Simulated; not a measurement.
# TlW4: a trial structure relaxed, part 2 of 2

The task: take a trial cell of TlW4 to zero force and stress.

DFT PBE, scalar-relativistic, plane waves, PAW. Earlier steps stand in the parts before.

## (4) Full relaxation

The end of the coarse run is made exact in the group found at a tolerance of 0.06 Å and reduced to its primitive cell.

Input file input.yaml:

```yaml
crystal:
  lattice:
    - [4.8311113945, 0.0, 0.0]
    - [0.0, 4.8311113945, 0.0]
    - [0.0, 0.0, 4.8311113945]
  atoms:
    - { symbol: Tl, position: [0.0, 0.0, 0.0] }
    - { symbol: W, position: [0.5, 0.5, 0.5] }
    - { symbol: W, position: [0.0, 0.5, 0.5] }
    - { symbol: W, position: [0.5, 0.0, 0.5] }
    - { symbol: W, position: [0.5, 0.5, 0.0] }
basis:
  ecutwfc: 420
kpoints:
  mp_grid: { grid: [8, 8, 8] }
hamiltonian:
  xc: pbe
scf:
  occupations: { method: gaussian, width: 0.1 }
output:
  forces: true
  stress: true
  eigenvalues: true
relax:
  adjacent_minimum: "off"
  f_tol: 0.01
  max_steps: 80
  cell: { stress_tol: 0.05 }
```

Command:

```sh
dft run input.yaml --threads 1 --pin off --max-ram 2048MiB --backend cpu --events-out ev --progress --plain --runs-dir out
```

Log, shortened:

```text
Warning: RAYON_NUM_THREADS=1 ignored (pool sized by the plan → 1); use --threads N
[...]
Pseudopotentials: kind: paw
Pseudopotential: Tl, paw, valence charge 13, recommended cutoff 420 eV (normal), Tl.paw
Pseudopotential: W, paw, valence charge 14, recommended cutoff 420 eV (normal), W.paw
Functional definition: PBE
[...]
Crystal: 5 atoms, lattice volume = 112.756 Å³
[...]
  cell:  # Å, volume = 112.0243 Å³
    - [4.820632478132767, 4.49383653690355e-34, 1.925929944387236e-34]
    - [3.2098832406453924e-34, 4.820632478132767, 0.0]
    - [1.925929944387236e-34, 0.0, 4.820632478132767]
  atoms:
    - { symbol: Tl, position: [1.0284223183084175e-37, -3.6335425827720717e-38, -1.5539883008697776e-37] }
    - { symbol: W, position: [0.5, 0.5, 0.5] }
    - { symbol: W, position: [1.0284223204535753e-37, 0.5, 0.5] }
    - { symbol: W, position: [0.5, 2.854926316502402e-38, 0.5] }
    - { symbol: W, position: [0.5, 0.5, 7.818605021077536e-38] }
```

Run time: 44 s. Hardware: 1 thread of Arm Neoverse V1, shared host; peak memory 0.44 GiB.

The steps of the relaxation:

| step | energy from step 1 (eV/cell) | largest force component (eV/Å) | pressure (GPa) | volume (Å³) |
| --- | --- | --- | --- | --- |
| 1 | 0.0000 | 0.0000 | -0.86 | 112.76 |
| 2 | -0.0011 | 0.0000 | 0.70 | 111.43 |
| 3 | -0.0022 | 0.0000 | -0.01 | 112.02 |
| 4 | -0.0020 | 0.0000 | -0.01 | 112.02 |

Step 1 is the start. Step 4 repeats the geometry before it on a plane-wave basis chosen anew for that cell, so its energy need not be comparable with the rows above.

|  | before | after | change |
| --- | --- | --- | --- |
| a (Å) | 4.831 | 4.821 | -0.2 % |
| b (Å) | 4.831 | 4.821 | -0.2 % |
| c (Å) | 4.831 | 4.821 | -0.2 % |
| volume (Å³/atom) | 22.55 | 22.40 | -0.6 % |
| shortest distance (Å) | 2.416 | 2.410 | -0.2 % |
| space group (0.01 Å) | Pm-3m | Pm-3m | same |

Forces and stress were held to the start's 48 operations: a distortion of lower symmetry was not tested.

## (5) Changing settings: ecutrho_ratio 8, hubbard.sites [{species: W, l: d, u_eff: 1.0}], hubbard.double_counting fll, accuracy high, ecutwfc left out

Input file input.yaml:

```yaml
crystal:
  lattice:
    - [4.8206324781, 0.0, 0.0]
    - [0.0, 4.8206324781, 0.0]
    - [0.0, 0.0, 4.8206324781]
  atoms:
    - { symbol: Tl, position: [0.0, 0.0, 0.0] }
    - { symbol: W, position: [0.5, 0.5, 0.5] }
    - { symbol: W, position: [0.0, 0.5, 0.5] }
    - { symbol: W, position: [0.5, 0.0, 0.5] }
    - { symbol: W, position: [0.5, 0.5, 0.0] }
basis:
  ecutrho_ratio: 8
kpoints:
  mp_grid: { grid: [8, 8, 8] }
hamiltonian:
  xc: pbe
  hubbard: { sites: [{ species: W, l: d, u_eff: 1.0 }], double_counting: fll }
scf:
  occupations: { method: gaussian, width: 0.1 }
output:
  forces: true
  eigenvalues: true
  stress: true
accuracy: high
```

Command:

```sh
dft run input.yaml --threads 1 --pin off --max-ram 2048MiB --backend cpu --events-out ev --progress --plain --runs-dir out
```

Log, shortened:

```text
Warning: RAYON_NUM_THREADS=1 ignored (pool sized by the plan → 1); use --threads N
Tl: projections on atomic orbitals take those of the free atom [Xe 4f14] 5d10 6s2 6p1, of charge +0.00 (hamiltonian.pseudopotentials.projection_atoms); the dataset's partial waves leave at most 3.0e-5 of an orbital's norm unspanned inside its sphere
[...]
  atom   2  W     -0.00000000     0.00000000     0.00000000
  atom   3  W      0.00000000     0.00000000    -0.00000000
  atom   4  W      0.00000000    -0.00000000    -0.00000000
  atom   5  W      0.00000000    -0.00000000     0.00000000
[...]
--- Stress (GPa, compression-positive) ---
        0.331480       0.000000       0.000000
        0.000000       0.331480       0.000000
       -0.000000       0.000000       0.331480
  P = ⅓ Tr σ = 0.3315 GPa (3.315 kbar)
--- Band table (eV; the first three rows and the last of 35) ---
[...]
Occupation matrices written to <dir>
```

It took 21 s on 1 thread of Arm Neoverse V1, shared host; peak memory 0.65 GiB.

| run | ending | energy change | pressure (GPa) | gap (eV) | force (eV/Å) | cycles | time |
| --- | --- | --- | --- | --- | --- | --- | --- |
| step 4 | converged | 0 | 0.0 | 0.00 | 0.00 | - | 44 s |
| variant | converged | +975.0 meV/atom (U changed: no physical gain or loss) | 0.3 | 0.00 | 0.00 | 11 | 21 s |

Changing the numerical grids, Hubbard U and accuracy level moves the energy by +975.0 meV/atom, and the pressure goes from 0.0 to 0.3 GPa. The U term adds an energy of its own, so the shift says nothing about which run is better.

## (6) Outcome

This closing draws on all 2 parts. Changes of volume or cell count from the first structure of part 1.

```
                              quantity                                                                      value
symmetry at the end (tolerance 0.05 Å)                                                space group Pm-3m (No. 221)
                     conventional cell  a = 4.821 Å, b = 4.821 Å, c = 4.821 Å, α = 90.00°, β = 90.00°, γ = 90.00°
                                volume                                                              22.40 Å³/atom
              energy over the elements                                                              +2.17 eV/atom
                       gap on the mesh                                                               none (metal)
```

What this shows: The space group Pm-3m (No. 221) is kept, and the volume per atom grows by 18.1 % from the first guess. With a positive formation energy it can't be a ground state. No finished test with a distortion of lower symmetry is shown, so the end may be a saddle point. Spin-orbit coupling is left out for Tl, W.
